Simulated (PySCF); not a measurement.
# C2H8B2: spin-spin couplings at several levels of theory

Aim: compute the spin-spin couplings of C2H8B2 (`BB(C)C`) at several levels, and see how far they spread and what each costs.

The runs use PySCF 2.14.0, with density-fitted response routines of our own; the level of theory stands in each step. All values are computed, except where a source is named. Atoms are numbered from 0 throughout.

### 1 The molecule as given

12 atoms, charge 0, multiplicity 1; geometry from: GFN2-xTB. The atoms were then displaced at random by about 0.01 Å, so the start is not that level's minimum.

Bonds of the start (Å): B0–B1 1.60, B1–C2 1.60, B1–C3 1.63, B0–H4 1.20, B0–H5 1.18, C2–H6 1.10, C2–H7 1.09, C2–H8 1.06, C3–H9 1.07, C3–H10 1.09, C3–H11 1.07.

### 2 Optimising the geometry at PBE0-D3(BJ)/def2-SVP

What the job is given:

```
{"job": {"xc": "PBE0", "basis": "def2-SVP", "d3": "d3bj", "grid": 1, "shake": 0.01, "kind": "geom"}, "charge": 0, "multiplicity": 1}
B     -0.742970     1.560240     0.363740
B     -0.076320     0.151300    -0.009620
C     -0.940110    -1.154150    -0.326400
C      1.540340    -0.041270    -0.012210
H     -1.011620     2.391340    -0.462350
H     -1.054000     1.898400     1.453300
H     -0.399560    -1.860450    -0.968110
H     -1.078470    -1.662010     0.622440
H     -1.903160    -0.944960    -0.721940
H      2.077490     0.877230     0.050850
H      1.773250    -0.641020     0.871660
H      1.854810    -0.602930    -0.870370
```

Started as:

```
OMP_NUM_THREADS=1 python probes_run.py task.json out
```

One launch serves the whole session: the jobs run in the order shown.

The program printed:

```text
step   0  E = -130.41582805  max force = 0.038657
step   1  E = -130.42169783  max force = 0.007136
step   2  E = -130.42188438  max force = 0.001792
step   3  E = -130.42189942  max force = 0.000258
step   4  E = -130.42190315  max force = 0.000300
optimisation converged
```

It took 14 s on 1 thread of Arm Neoverse V1, shared host; peak memory 0.4 GiB.

The steps of the relaxation:

```
step  energy from step 0 (eV)  largest force component (eV/Å)
   0                   0.0000                          1.9878
   1                  -0.1597                          0.3669
   2                  -0.1648                          0.0921
   3                  -0.1652                          0.0133
   4                  -0.1653                          0.0154
```

Distances of close pairs at the start and the end, largest changes first:

```
  bond  before (Å)  after (Å)  change (Å)
 B0–B1       1.603      1.665      +0.063
 B1–C3       1.628      1.582      -0.046
 C2–H8       1.062      1.100      +0.038
 C3–H9       1.066      1.099      +0.034
 B0–H5       1.182      1.214      +0.032
C3–H11       1.073      1.103      +0.030
 C2–H7       1.085      1.108      +0.023
 B1–C2       1.597      1.579      -0.018
```

The next job starts from the end point, and lists it.

```
                         at the end point                value
  point group (found at 0.08 Å tolerance)                   C1
rotational constants (GHz, main isotopes)  7.482, 7.115, 3.944
                        dipole moment (D)                 0.81
```

### 3 J couplings: LDA/pcJ-1

What the job is given:

```
{"job": {"kind": "j", "xc": "LDA", "basis": "pcJ-1"}, "charge": 0, "multiplicity": 1}
B     -0.870988     1.517811     0.443424
B     -0.171152     0.053317     0.070890
C     -1.037508    -1.230784    -0.234847
C      1.403678    -0.091995     0.100796
H     -1.097914     2.345405    -0.416213
H     -1.164978     1.847039     1.574334
H     -0.531215    -1.959075    -0.888689
H     -1.172961    -1.731892     0.744006
H     -2.049470    -1.037594    -0.620039
H      1.981527     0.839324     0.187228
H      1.645504    -0.711653     0.985594
H      1.770291    -0.661730    -0.769681
```

Method: LDA/pcJ-1 indirect spin-spin coupling, non-relativistic, gas phase.

The program printed:

```text
coarse grid: 9304 points
cycle   1  E = -129.1843533132  dE = -1.208e-01  |g| = 6.241e-01  |ddm| = 2.607e+00
cycle   2  E = -129.0144332731  dE =  1.699e-01  |g| = 9.834e-01  |ddm| = 1.391e+00
cycle   3  E = -129.2890306907  dE = -2.746e-01  |g| = 9.676e-02  |ddm| = 9.602e-01
cycle   4  E = -129.2917781271  dE = -2.747e-03  |g| = 4.214e-02  |ddm| = 1.679e-01
cycle   5  E = -129.2923802140  dE = -6.021e-04  |g| = 3.928e-03  |ddm| = 4.921e-02
cycle   6  E = -129.2923829480  dE = -2.734e-06  |g| = 2.773e-03  |ddm| = 6.573e-03
final grid: 87808 points
cycle   7  E = -129.3302436160  dE = -9.802e-05  |g| = 7.138e-03  |ddm| = 1.987e-02
cycle   8  E = -129.3302247266  dE =  1.889e-05  |g| = 1.052e-02  |ddm| = 1.402e-02
cycle   9  E = -129.3302538696  dE = -2.914e-05  |g| = 1.084e-03  |ddm| = 9.500e-03
cycle  10  E = -129.3302541128  dE = -2.432e-07  |g| = 3.487e-04  |ddm| = 1.064e-03
cycle  11  E = -129.3302541507  dE = -3.789e-08  |g| = 5.201e-05  |ddm| = 4.325e-04
cycle  12  E = -129.3302541514  dE = -6.837e-10  |g| = 1.737e-05  |ddm| = 5.645e-05
converged SCF energy = -129.3302541514

Indirect spin-spin couplings (Hz)
  i      j    bonds     total        FC       PSO       DSO        SD
  0 B    1 B    1     51.373    53.468    -2.480     0.166     0.221
  0 B    2 C    2      6.813     7.021     0.005    -0.022    -0.191
  0 B    3 C    2      6.636     6.795     0.076    -0.018    -0.218
  0 B    4 H    1     92.862    94.748    -2.444     0.232     0.326
  0 B    5 H    1     93.349    95.228    -2.439     0.229     0.332
  0 B    6 H    3      4.998     4.942     0.467    -0.438     0.028
  0 B    7 H    3     -1.278    -1.174     0.139    -0.194    -0.048
  0 B    8 H    3      2.818     2.705     0.069    -0.002     0.047
  0 B    9 H    3      3.661     3.457     0.077     0.031     0.096
  0 B   10 H    3     -0.557    -0.476     0.257    -0.279    -0.059
  0 B   11 H    3      2.539     2.544     0.416    -0.398    -0.023
  1 B    2 C    1     30.411    32.344    -2.319     0.164     0.223
  1 B    3 C    1     28.716    30.619    -2.298     0.164     0.231
  1 B    4 H    2      3.500     3.752    -0.127    -0.158     0.033
  1 B    5 H    2      4.058     4.327    -0.116    -0.178     0.026
  1 B    6 H    2     -3.509    -3.048    -0.182    -0.332     0.053
  1 B    7 H    2     -3.299    -3.538     0.129    -0.162     0.272
  1 B    8 H    2     -1.370    -0.705    -0.314    -0.355     0.005
  1 B    9 H    2     -1.190    -0.453    -0.358    -0.373    -0.006
  1 B   10 H    2     -3.201    -3.334     0.096    -0.188     0.225
  1 B   11 H    2     -3.308    -3.029    -0.083    -0.286     0.089
  2 C    3 C    2      0.832     1.090    -0.245    -0.013         -
  2 C    4 H    3     -1.271    -1.243     0.121    -0.148         -
  2 C    5 H    3     -1.105    -1.099     0.138    -0.145         -
  2 C    6 H    1    100.421    98.265     1.651     0.505         -
  2 C    7 H    1     86.689    84.122     2.053     0.515         -
  2 C    8 H    1    102.034    99.889     1.664     0.481         -
  2 C    9 H    3      9.998    10.097     0.282    -0.380         -
  2 C   10 H    3      0.364     0.414     0.018    -0.069         -
  2 C   11 H    3      4.730     4.812    -0.060    -0.023         -
  3 C    4 H    3     -1.452    -1.439     0.124    -0.138         -
  3 C    5 H    3     -1.242    -1.243     0.139    -0.139         -
  3 C    6 H    3      7.163     7.235    -0.076     0.004         -
  3 C    7 H    3     -0.818    -0.781     0.099    -0.137         -
  3 C    8 H    3      8.158     8.257     0.268    -0.367         -
  3 C    9 H    1    103.563   101.469     1.617     0.477         -
  3 C   10 H    1     89.042    86.556     1.972     0.514         -
  3 C   11 H    1     97.650    95.413     1.730     0.507         -
  4 H    5 H    2    -10.918   -10.547     1.503    -1.874         -
  4 H    6 H    4      2.297     2.361     0.904    -0.969         -
  4 H    7 H    4      3.203     3.292     1.011    -1.100         -
  4 H    8 H    4     -0.440    -0.431     0.117    -0.126         -
  4 H    9 H    4     -0.430    -0.422     0.139    -0.147         -
  4 H   10 H    4      1.946     2.027     1.121    -1.202         -
  4 H   11 H    4      3.490     3.549     0.737    -0.796         -
  5 H    6 H    4     -1.448    -1.380     1.200    -1.268         -
  5 H    7 H    4      3.963     3.997     0.185    -0.219         -
  5 H    8 H    4      1.532     1.570     0.447    -0.485         -
  5 H    9 H    4      0.508     0.530     0.292    -0.314         -
  5 H   10 H    4      4.639     4.683     0.392    -0.436         -
  5 H   11 H    4     -0.752    -0.681     1.210    -1.281         -
  6 H    7 H    2    -11.562   -11.724     2.681    -2.519         -
  6 H    8 H    2     -4.878    -4.999     2.970    -2.849         -
  6 H    9 H    4     -0.435    -0.349     1.301    -1.388         -
  6 H   10 H    4      1.261     1.344     0.164    -0.247         -
  6 H   11 H    4     -0.485    -0.508    -1.048     1.071         -
  7 H    8 H    2    -12.114   -12.273     2.707    -2.548         -
  7 H    9 H    4     -0.755    -0.650     1.304    -1.409         -
  7 H   10 H    4      3.730     3.764    -0.413     0.379         -
  7 H   11 H    4      2.765     2.867     0.819    -0.920         -
  8 H    9 H    4      1.752     1.856     1.371    -1.474         -
  8 H   10 H    4      0.333     0.433     1.401    -1.500         -
  8 H   11 H    4     -0.334    -0.235     1.088    -1.187         -
  9 H   10 H    2    -10.233   -10.376     2.793    -2.649         -
  9 H   11 H    2     -6.080    -6.208     2.943    -2.815         -
 10 H   11 H    2    -12.344   -12.513     2.624    -2.455         -
```

Run time: 12 s. Hardware: 1 thread of Arm Neoverse V1, shared host; peak memory 0.58 GiB.

A choice of the couplings up to four bonds, sorted by the number of bonds, with means over like pairs; isotopes 11B, 13C, 1H:

```
 pair  bonds  J (Hz)  Fermi contact (Hz)  dihedral (°)
C2–H6      1    96.6                94.3             –
B0–H4      1    93.1                95.0             –
B0–B1      1    51.4                53.5             –
B1–C2      1    29.6                31.5             –
H4–H5      2   -10.9               -10.5             –
H6–H7      2    -9.5                -9.7             –
B0–C2      2     6.7                 6.9             –
B1–H4      2     3.8                 4.0             –
B1–H6      2    -2.6                -2.4             –
C2–H9      3     4.9                 5.0             –
B0–H6      3     2.0                 2.0             –
C2–H4      3    -1.3                -1.3           -93
H4–H6      4     1.5                 1.6             –
```

The spin-dipole term was solved for some atoms only; pairs without it lack that part.

Quadrupole couplings from the field gradients of the same density:

```
atom  isotope  eQq/h (MHz)     η
  B0      11B        5.980  0.21
  B1      11B        5.275  0.18
```

### 4 Spin-spin couplings: PBE/pcJ-1

Settings changed since step 3:

```diff
@@ -1,2 +1,2 @@
-{"job": {"kind": "j", "xc": "LDA", "basis": "pcJ-1"}, "charge": 0, "multiplicity": 1}
+{"job": {"kind": "j", "xc": "PBE", "basis": "pcJ-1"}, "charge": 0, "multiplicity": 1}
 B     -0.870988     1.517811     0.443424
```

With the program's defaults for keys left out, this is: PBE/pcJ-1 indirect spin-spin coupling, non-relativistic, gas phase.

The program printed:

```text
coarse grid: 9304 points
cycle   1  E = -130.3594806429  dE = -1.142e-01  |g| = 5.867e-01  |ddm| = 2.606e+00
cycle   2  E = -130.2248137928  dE =  1.347e-01  |g| = 8.980e-01  |ddm| = 1.323e+00
cycle   3  E = -130.4545410739  dE = -2.297e-01  |g| = 8.055e-02  |ddm| = 8.869e-01
cycle   4  E = -130.4565534330  dE = -2.012e-03  |g| = 3.141e-02  |ddm| = 1.340e-01
cycle   5  E = -130.4568875965  dE = -3.342e-04  |g| = 3.291e-03  |ddm| = 3.708e-02
cycle   6  E = -130.4568898393  dE = -2.243e-06  |g| = 2.045e-03  |ddm| = 5.222e-03
final grid: 87808 points
cycle   7  E = -130.4848235534  dE = -8.448e-05  |g| = 1.209e-02  |ddm| = 2.598e-02
cycle   8  E = -130.4847649329  dE =  5.862e-05  |g| = 1.911e-02  |ddm| = 2.551e-02
cycle   9  E = -130.4848625963  dE = -9.766e-05  |g| = 1.044e-03  |ddm| = 1.588e-02
cycle  10  E = -130.4848628707  dE = -2.745e-07  |g| = 5.214e-04  |ddm| = 1.788e-03
cycle  11  E = -130.4848629632  dE = -9.249e-08  |g| = 5.614e-05  |ddm| = 6.605e-04
cycle  12  E = -130.4848629641  dE = -8.399e-10  |g| = 1.899e-05  |ddm| = 8.033e-05
converged SCF energy = -130.4848629641

Indirect spin-spin couplings (Hz)
  i      j    bonds     total        FC       PSO       DSO        SD
  0 B    1 B    1     64.424    66.198    -2.200     0.165     0.262
  0 B    2 C    2      7.304     7.538     0.018    -0.022    -0.230
  0 B    3 C    2      7.128     7.327     0.077    -0.018    -0.258
  0 B    4 H    1    112.321   113.950    -2.240     0.227     0.384
  0 B    5 H    1    113.077   114.700    -2.236     0.224     0.388
  0 B    6 H    3      6.106     6.052     0.461    -0.438     0.031
  0 B    7 H    3     -1.267    -1.164     0.146    -0.194    -0.054
  0 B    8 H    3      3.051     2.943     0.064    -0.002     0.046
  0 B    9 H    3      3.973     3.777     0.068     0.031     0.097
  0 B   10 H    3     -0.336    -0.253     0.260    -0.279    -0.064
  0 B   11 H    3      3.320     3.328     0.413    -0.398    -0.023
  1 B    2 C    1     40.168    41.907    -2.144     0.163     0.242
  1 B    3 C    1     38.216    39.920    -2.125     0.163     0.257
  1 B    4 H    2      4.556     4.763    -0.100    -0.160     0.052
  1 B    5 H    2      5.152     5.377    -0.089    -0.180     0.044
  1 B    6 H    2     -4.996    -4.574    -0.155    -0.333     0.067
  1 B    7 H    2     -3.492    -3.752     0.122    -0.164     0.302
  1 B    8 H    2     -2.341    -1.728    -0.273    -0.357     0.017
  1 B    9 H    2     -2.329    -1.646    -0.310    -0.375     0.002
  1 B   10 H    2     -3.570    -3.727     0.091    -0.189     0.254
  1 B   11 H    2     -4.379    -4.135    -0.067    -0.287     0.110
  2 C    3 C    2      1.038     1.268    -0.216    -0.013         -
  2 C    4 H    3     -1.247    -1.223     0.124    -0.148         -
  2 C    5 H    3     -0.974    -0.969     0.139    -0.145         -
  2 C    6 H    1    119.032   116.981     1.550     0.500         -
  2 C    7 H    1    102.932   100.491     1.930     0.510         -
  2 C    8 H    1    121.245   119.194     1.574     0.477         -
  2 C    9 H    3     10.994    11.084     0.290    -0.380         -
  2 C   10 H    3      0.536     0.585     0.019    -0.068         -
  2 C   11 H    3      5.212     5.289    -0.055    -0.023         -
  3 C    4 H    3     -1.455    -1.443     0.125    -0.138         -
  3 C    5 H    3     -1.149    -1.150     0.139    -0.139         -
  3 C    6 H    3      7.750     7.814    -0.068     0.004         -
  3 C    7 H    3     -0.583    -0.544     0.097    -0.136         -
  3 C    8 H    3      9.005     9.095     0.277    -0.367         -
  3 C    9 H    1    123.198   121.194     1.530     0.474         -
  3 C   10 H    1    105.582   103.217     1.855     0.510         -
  3 C   11 H    1    115.558   113.429     1.627     0.502         -
  4 H    5 H    2    -13.307   -12.947     1.518    -1.878         -
  4 H    6 H    4      2.696     2.760     0.905    -0.969         -
  4 H    7 H    4      3.044     3.130     1.015    -1.101         -
  4 H    8 H    4     -0.548    -0.537     0.115    -0.126         -
  4 H    9 H    4     -0.412    -0.402     0.137    -0.147         -
  4 H   10 H    4      1.593     1.673     1.123    -1.203         -
  4 H   11 H    4      3.944     4.003     0.737    -0.797         -
  5 H    6 H    4     -1.836    -1.768     1.201    -1.268         -
  5 H    7 H    4      4.080     4.115     0.184    -0.219         -
  5 H    8 H    4      1.775     1.814     0.447    -0.485         -
  5 H    9 H    4      0.693     0.716     0.292    -0.315         -
  5 H   10 H    4      4.970     5.014     0.392    -0.436         -
  5 H   11 H    4     -1.238    -1.168     1.212    -1.282         -
  6 H    7 H    2    -16.129   -16.293     2.690    -2.526         -
  6 H    8 H    2     -7.879    -8.003     2.980    -2.856         -
  6 H    9 H    4     -0.409    -0.325     1.305    -1.389         -
  6 H   10 H    4      1.585     1.664     0.168    -0.246         -
  6 H   11 H    4     -0.606    -0.631    -1.048     1.072         -
  7 H    8 H    2    -16.740   -16.902     2.715    -2.553         -
  7 H    9 H    4     -0.858    -0.757     1.308    -1.410         -
  7 H   10 H    4      3.680     3.712    -0.412     0.380         -
  7 H   11 H    4      3.038     3.136     0.822    -0.920         -
  8 H    9 H    4      2.259     2.360     1.374    -1.475         -
  8 H   10 H    4      0.234     0.330     1.405    -1.500         -
  8 H   11 H    4     -0.306    -0.211     1.092    -1.187         -
  9 H   10 H    2    -14.281   -14.427     2.802    -2.655         -
  9 H   11 H    2     -9.262    -9.393     2.953    -2.822         -
 10 H   11 H    2    -17.292   -17.463     2.632    -2.461         -
```

Wall time 16 s (1 thread of Arm Neoverse V1, shared host); peak memory 0.6 GiB.

Key values: J(C2,H6) 114.6 Hz, J(B0,H4) 112.7 Hz, J(B0,B1) 64.4 Hz (means over like pairs).

[end of part 1 of 4]
